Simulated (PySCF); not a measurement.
# r2SCAN/pc-0 run of CH8N2Si (SMILES C[SiH](N)N)

What is the vertical ionisation energy of CH8N2Si at r2SCAN/pc-0? Input form: a Python script.

The results are computed with PySCF 2.14.0.

## (1) The molecule

CH8N2Si has 12 atoms, charge 0, and is taken as a singlet. SMILES: `C[SiH](N)N`. The shape is that of a PBE0-D4/def2-TZVP optimisation. This is one conformer, not always the lowest.

Bond lengths: C1–Si2 1.868 Å, Si2–N3 1.714 Å, Si2–N4 1.717 Å, C1–H5 1.093 Å, C1–H6 1.093 Å, C1–H7 1.094 Å, Si2–H8 1.496 Å, N3–H9 1.007 Å, N3–H10 1.006 Å, N4–H11 1.006 Å, N4–H12 1.007 Å. Some angles: C1–Si2–N3 117.3°, C1–Si2–N4 105.8°, N3–Si2–N4 106.7°, C1–Si2–H8 108.0°, N3–Si2–H8 103.2°, N4–Si2–H8 116.3°, Si2–C1–H5 111.2°, Si2–C1–H6 110.4°, Si2–C1–H7 111.4°, Si2–N3–H9 121.8°.

## (2) A single-point energy at r2SCAN/pc-0

input.py

```python
from pyscf import gto, dft

mol = gto.M(
    atom='''
C     -1.542772     2.381811    -0.877967
Si    -0.268908    -0.540462     0.637783
N      2.531099    -0.280813     2.244617
N      0.233948    -2.643727    -1.780311
H     -0.216185     3.140536    -2.268049
H     -1.886892     3.839735     0.543863
H     -3.336500     2.012369    -1.838326
H     -2.091360    -1.348131     2.641459
H      4.137744     0.253412     1.377421
H      2.554154     0.115273     4.102973
H     -0.903856    -2.659223    -3.304186
H      0.935036    -4.374716    -1.415216
''',
    charge=0,
    basis='pc-0',
    verbose=3,
    max_memory=1860,
    unit='bohr',
)

mf = dft.RKS(mol)
mf.xc = 'r2scan'
mf.grids.level = 4
mf.conv_tol = 1e-10
mf.kernel()
if not mf.converged:
    mf = mf.newton().run(mf.mo_coeff, mf.mo_occ)

energy = mf.e_tot
print(f'total energy: {energy:.8f} hartree')
```

The run is started by

```console
$ OMP_NUM_THREADS=1 python input.py
```

The log of the run:

```text
converged SCF energy = -441.28447500562
total energy: -441.28447501 hartree
```

Wall time 20 s (1 thread of Arm Neoverse V1, shared host); peak memory 0.32 GiB.

## (3) The doublet cation

run.py

```python
from pyscf import gto, dft

molecule = gto.Mole()
molecule.atom = '''
C   -0.816400   1.260400  -0.464600
Si  -0.142300  -0.286000   0.337500
N    1.339400  -0.148600   1.187800
N    0.123800  -1.399000  -0.942100
H   -0.114400   1.661900  -1.200200
H   -0.998500   2.031900   0.287800
H   -1.765600   1.064900  -0.972800
H   -1.106700  -0.713400   1.397800
H    2.189600   0.134100   0.728900
H    1.351600   0.061000   2.171200
H   -0.478300  -1.407200  -1.748500
H    0.494800  -2.315000  -0.748900
'''
molecule.spin = 1
molecule.charge = 1
molecule.basis = 'pc-0'
molecule.verbose = 4
molecule.max_memory = 1860
molecule.build()

mf = dft.UKS(molecule)
mf.xc = 'r2scan'
mf.conv_tol = 1e-10
mf.grids.level = 4
mf.kernel()
if not mf.converged:
    mf = mf.newton().run(mf.mo_coeff, mf.mo_occ)

etot = mf.e_tot
print('Final energy', etot)
```

The run is started by

```console
$ OMP_NUM_THREADS=1 python run.py
```

The log of the run:

```text
PySCF version 2.14.0

[... 64 lines left out ...]
WARN: HOMO -0.325256754416636 >= LUMO -0.325256754416632
[... 70 lines left out ...]
converged SCF energy = -440.970362161399  <S^2> = 0.75485328  2S+1 = 2.0048474
Final energy -440.9703621613989
```

Wall time 52 s (1 thread of Arm Neoverse V1, shared host); peak memory 0.38 GiB.

## (4) Outcome

At r2SCAN/pc-0:

| quantity | value |
| --- | --- |
| singlet CH8N2Si: total energy | -441.28448 Eh |
| singlet CH8N2Si: dipole moment | 0.27 D |
| singlet CH8N2Si: HOMO energy | -5.40 eV |
| singlet CH8N2Si: LUMO energy | 2.68 eV |
| singlet CH8N2Si: HOMO–LUMO gap | 8.08 eV |
| doublet cation: total energy | -440.97036 Eh |
| doublet cation: HOMO energy (highest over α and β) | -11.94 eV |
| doublet cation: LUMO energy (lowest over α and β) | -11.63 eV |
| doublet cation: ⟨S²⟩ | 0.755 |
| vertical ionisation energy (to the doublet cation) | 8.547 eV |

In words: Removing an electron at fixed nuclei costs 8.55 eV (825 kJ/mol). −ε(HOMO) before ionisation, 5.40 eV, is 3.15 eV below this ionisation energy.
